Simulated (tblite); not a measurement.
# CH6SiTe (SMILES [SiH3]C[TeH]): IPEA1-xTB

What is the electronic atomisation energy of CH6SiTe at IPEA1-xTB? 

Program for the calculation: tblite 0.8.0.

20 further runs of the same task are left out: 20 set aside as unsound or not needed.

### 1 The structure to begin with

CH6SiTe: 9 atoms, total charge 0, spin state singlet. As SMILES, `[SiH3]C[TeH]`. The shape comes from GFN2-xTB, which is rough for such elements, and wasn't checked as a minimum. This is one conformer, not always the lowest.

Bond lengths: Si1–C2 1.890 Å, C2–Te3 2.165 Å, Si1–H4 1.463 Å, Si1–H5 1.462 Å, Si1–H6 1.463 Å, C2–H7 1.085 Å, C2–H8 1.085 Å, Te3–H9 1.655 Å. Some angles: Si1–C2–Te3 109.4°, Si1–C2–H7 111.1°, Si1–C2–H8 111.1°, Te3–C2–H7 108.5°, Te3–C2–H8 108.6°, C2–Si1–H4 108.9°, C2–Si1–H5 108.9°, C2–Si1–H6 108.8°, C2–Te3–H9 92.1°, H7–C2–H8 108.1°.

### 2 Energy and forces at IPEA1-xTB

Contents of run.py:

```python
import json
import numpy as np
from ase import Atom, Atoms
from tblite.ase import TBLite
from ase.units import kJ, mol as mol_
from ase.units import Debye

atoms = Atoms([
    Atom("Si", (-0.571930, 0.814500, -0.906830)),
    Atom("C", (0.495420, -0.406540, 0.064490)),
    Atom("Te", (-0.309660, -0.637310, 2.061440)),
    Atom("H", (-1.943400, 0.307470, -0.958230)),
    Atom("H", (-0.026520, 0.949460, -2.257040)),
    Atom("H", (-0.559130, 2.105110, -0.217830)),
    Atom("H", (1.518190, -0.053120, 0.143680)),
    Atom("H", (0.512060, -1.379120, -0.416160)),
    Atom("H", (0.884990, -1.700440, 2.486480)),
])
start = atoms.get_positions()

atoms.calc = TBLite(method="IPEA1-xTB", accuracy=0.1, spin_polarization=1.0, verbosity=0)
print(f"Potential energy: {atoms.get_potential_energy() / (kJ / mol_):.6f} kJ/mol")
print(f"Dipole: {np.linalg.norm(atoms.get_dipole_moment()) / Debye:.4f} D")
for a, q in zip(atoms, atoms.get_charges()):
    print(f"{a.symbol}{a.index + 1} {q:+.4f}")
print("Forces (eV/angstrom):")
for a, F in zip(atoms, atoms.get_forces()):
    print(f"{a.symbol:<2} {F[0]:11.6f} {F[1]:11.6f} {F[2]:11.6f}")
json.dump(dict(energy=atoms.get_potential_energy(), forces=atoms.get_forces().tolist(), dipole=atoms.get_dipole_moment().tolist(), charges=atoms.get_charges().tolist(),
               symbols=atoms.get_chemical_symbols(), start=start.tolist(), final=atoms.positions.tolist()), open("results.json", "w"))
```

Started as:

```console
python run.py
```

Output:

```text
Potential energy: -29877.480983 kJ/mol
Dipole: 1.3269 D
Si1 +0.1210
C2 -0.0848
Te3 -0.0215
H4 -0.0538
H5 -0.0584
H6 -0.0538
H7 +0.0554
H8 +0.0552
H9 +0.0407
Forces (eV/angstrom):
Si   -0.412319    0.174955    0.328376
C    -0.252802    0.610603   -1.004009
Te    0.378831   -0.439922    0.391935
H     0.639538    0.285919   -0.045821
H    -0.329364    0.008605    0.602240
H    -0.024086   -0.576036   -0.400534
H     0.472951   -0.086729    0.243945
H     0.149186   -0.515434    0.065008
H    -0.621936    0.538040   -0.181140
```

It took 0.33 s on 1 thread of Intel Xeon at 2.50GHz (Skylake/Cascade Lake), shared host.

### 3 The C atom: a single-point energy at IPEA1-xTB

Contents of input.xyz:

```xyz
1

C      0.000000     0.000000     0.000000
```

Contents of job.py:

```python
import json
import numpy as np
from ase.io import read
from tblite.ase import TBLite
from ase.units import kJ, mol as mol_
from ase.units import Debye

system = read("input.xyz")
start = system.get_positions()

system.calc = TBLite(
    method="IPEA1-xTB",
    charge=0,
    multiplicity=3,
    accuracy=0.1,
    spin_polarization=1.0,
    verbosity=0,
)
print(f"Energy: {system.get_potential_energy() / (kJ / mol_):.6f} kJ/mol")
print(f"Dipole: {np.linalg.norm(system.get_dipole_moment()) / Debye:.4f} D")
for a, q in zip(system, system.get_charges()):
    print(f"{a.symbol}{a.index + 1} {q:+.4f}")
json.dump(dict(energy=system.get_potential_energy(), forces=system.get_forces().tolist(), dipole=system.get_dipole_moment().tolist(), charges=system.get_charges().tolist(),
               symbols=system.get_chemical_symbols(), start=start.tolist(), final=system.positions.tolist()), open("results.json", "w"))
```

Run the same way, it converges to -1.93940 Eh (log not shown).

### 4 The H atom: a single-point energy at IPEA1-xTB

Contents of script.py:

```python
"""IPEA1-xTB single point"""
import json
import numpy as np
from tblite.interface import Calculator

symbols = ["H"]
numbers = np.array([1])
positions = np.array([
    [0.000000, 0.000000, 0.000000],
]) / 0.5291772

calc = Calculator("IPEA1-xTB", numbers, positions, charge=0, uhf=1)
calc.set("accuracy", 0.1)
calc.add("spin-polarization", 1.0)
wfn = calc.singlepoint()

print(f"Total energy: {wfn.get('energy'):.8f} Eh")
eps = np.atleast_2d(wfn.get("orbital-energies")) * 27.211386
occ = np.atleast_2d(wfn.get("orbital-occupations"))
filled = occ.sum(axis=0) if eps.shape[0] == 1 else occ[0]
homo = np.nonzero(filled > 0.5)[0].max()
print(f"HOMO {eps[0, homo]:.4f} eV")
if homo + 1 < eps.shape[1]:
    print(f"LUMO {eps[0, homo + 1]:.4f} eV, gap {eps[0, homo + 1] - eps[0, homo]:.4f} eV")
mu = wfn.get("dipole") * 2.541746
print(f"Dipole moment: {np.linalg.norm(mu):.4f} D, components " + " ".join(f"{c:.4f}" for c in mu))
q = wfn.get("charges")
print("Charges:", " ".join(f"{s}{i + 1}={c:+.4f}" for i, (s, c) in enumerate(zip(symbols, q))))
out = {k: np.asarray(wfn.get(k)).tolist() for k in ("energy", "gradient", "charges", "dipole", "orbital-energies", "orbital-occupations")}
out.update(symbols=symbols, positions=(positions * 0.529177210903).tolist())
json.dump(out, open("results.json", "w"))
```

Run the same way, it converges to -0.42249 Eh (log not shown).

### 5 The Si atom: a single-point energy at IPEA1-xTB

Contents of input.xyz:

```xyz
1

Si     0.000000     0.000000     0.000000
```

Contents of run.py:

```python
import json
import numpy as np
from ase.io import read
from tblite.ase import TBLite
from ase.units import kJ, mol as mol_
from ase.units import Debye

system = read("input.xyz")
start = system.get_positions()

system.calc = TBLite(
    method="IPEA1-xTB",
    charge=0,
    multiplicity=3,
    accuracy=0.1,
    spin_polarization=1.0,
)
print(f"Potential energy: {system.get_potential_energy() / (kJ / mol_):.6f} kJ/mol")
print(f"Dipole: {np.linalg.norm(system.get_dipole_moment()) / Debye:.4f} D")
for a, q in zip(system, system.get_charges()):
    print(f"{a.symbol}{a.index + 1} {q:+.4f}")
json.dump(dict(energy=system.get_potential_energy(), forces=system.get_forces().tolist(), dipole=system.get_dipole_moment().tolist(), charges=system.get_charges().tolist(),
               symbols=system.get_chemical_symbols(), start=start.tolist(), final=system.positions.tolist()), open("results.json", "w"))
```

Run the same way, it converges to -1.65220 Eh (log not shown).

### 6 The Te atom: a single-point energy at IPEA1-xTB

Contents of run.py:

```python
"""IPEA1-xTB single point"""
import json
import numpy as np
from tblite.interface import Calculator
from tblite.interface import symbols_to_numbers

geometry = """
Te     0.000000     0.000000     0.000000
"""
lines = [l.split() for l in geometry.strip().splitlines()]
symbols = [l[0] for l in lines]
numbers = np.array(symbols_to_numbers(symbols))
positions = np.array([l[1:4] for l in lines], float) / 0.5291772

tb = Calculator("IPEA1-xTB", numbers, positions, charge=0, uhf=2)
tb.set("verbosity", 0)
tb.set("accuracy", 0.1)
tb.add("spin-polarization", 1.0)
result = tb.singlepoint()

print(f"Energy: {result.get('energy'):.8f} Eh")
eps = np.atleast_2d(result.get("orbital-energies")) * 27.211386
occ = np.atleast_2d(result.get("orbital-occupations"))
filled = occ.sum(axis=0) if eps.shape[0] == 1 else occ[0]
homo = np.nonzero(filled > 0.5)[0].max()
print(f"HOMO {eps[0, homo]:.4f} eV")
if homo + 1 < eps.shape[1]:
    print(f"LUMO {eps[0, homo + 1]:.4f} eV, gap {eps[0, homo + 1] - eps[0, homo]:.4f} eV")
mu = result.get("dipole") * 2.541746
print(f"|mu|: {np.linalg.norm(mu):.4f} D, components " + " ".join(f"{c:.4f}" for c in mu))
q = result.get("charges")
print("Charges:", " ".join(f"{s}{i + 1}={c:+.4f}" for i, (s, c) in enumerate(zip(symbols, q))))
out = {k: np.asarray(result.get(k)).tolist() for k in ("energy", "gradient", "charges", "dipole", "orbital-energies", "orbital-occupations")}
out.update(symbols=symbols, positions=(positions * 0.529177210903).tolist())
json.dump(out, open("results.json", "w"))
```

Started as:

```console
python run.py
```

Output:

```text
Energy: -3.61102299 Eh
HOMO -11.1261 eV
LUMO -1.5254 eV, gap 9.6007 eV
|mu|: 0.0000 D, components 0.0000 0.0000 0.0000
Charges: Te1=-0.0000
```

Wall time 0.23 s (1 thread of Intel Xeon at 2.50GHz (Skylake/Cascade Lake), shared host).

### 7 What came out

Level: IPEA1-xTB.

```
                                      quantity         value
                        molecule: total energy  -11.37973 Eh
                       molecule: dipole moment        1.33 D
            molecule: largest force on an atom    1.202 eV/Å
                          C atom: total energy   -1.93940 Eh
                         C atom: dipole moment        0.00 D
              C atom: largest force on an atom    0.000 eV/Å
                          H atom: total energy   -0.42249 Eh
                         H atom: dipole moment        0.00 D
 H atom: HOMO energy (as the program lists it)     -12.47 eV
              H atom: largest force on an atom    0.000 eV/Å
                         Si atom: total energy   -1.65220 Eh
                        Si atom: dipole moment        0.00 D
             Si atom: largest force on an atom    0.000 eV/Å
                         Te atom: total energy   -3.61102 Eh
                        Te atom: dipole moment        0.00 D
Te atom: HOMO energy (as the program lists it)     -11.13 eV
Te atom: LUMO energy (as the program lists it)      -1.53 eV
             Te atom: largest force on an atom    0.000 eV/Å
                 electronic atomisation energy     44.686 eV
```

Taking the molecule apart into free atoms costs 44.69 eV (1030 kcal/mol), before zero-point energy and without spin-orbit coupling. The largest force (molecule) is 1.20 eV/Å: the shape isn't a stationary point for this species at this level. Tight-binding and semi-empirical models aren't fitted to free atoms, so this value can be far from the true one.
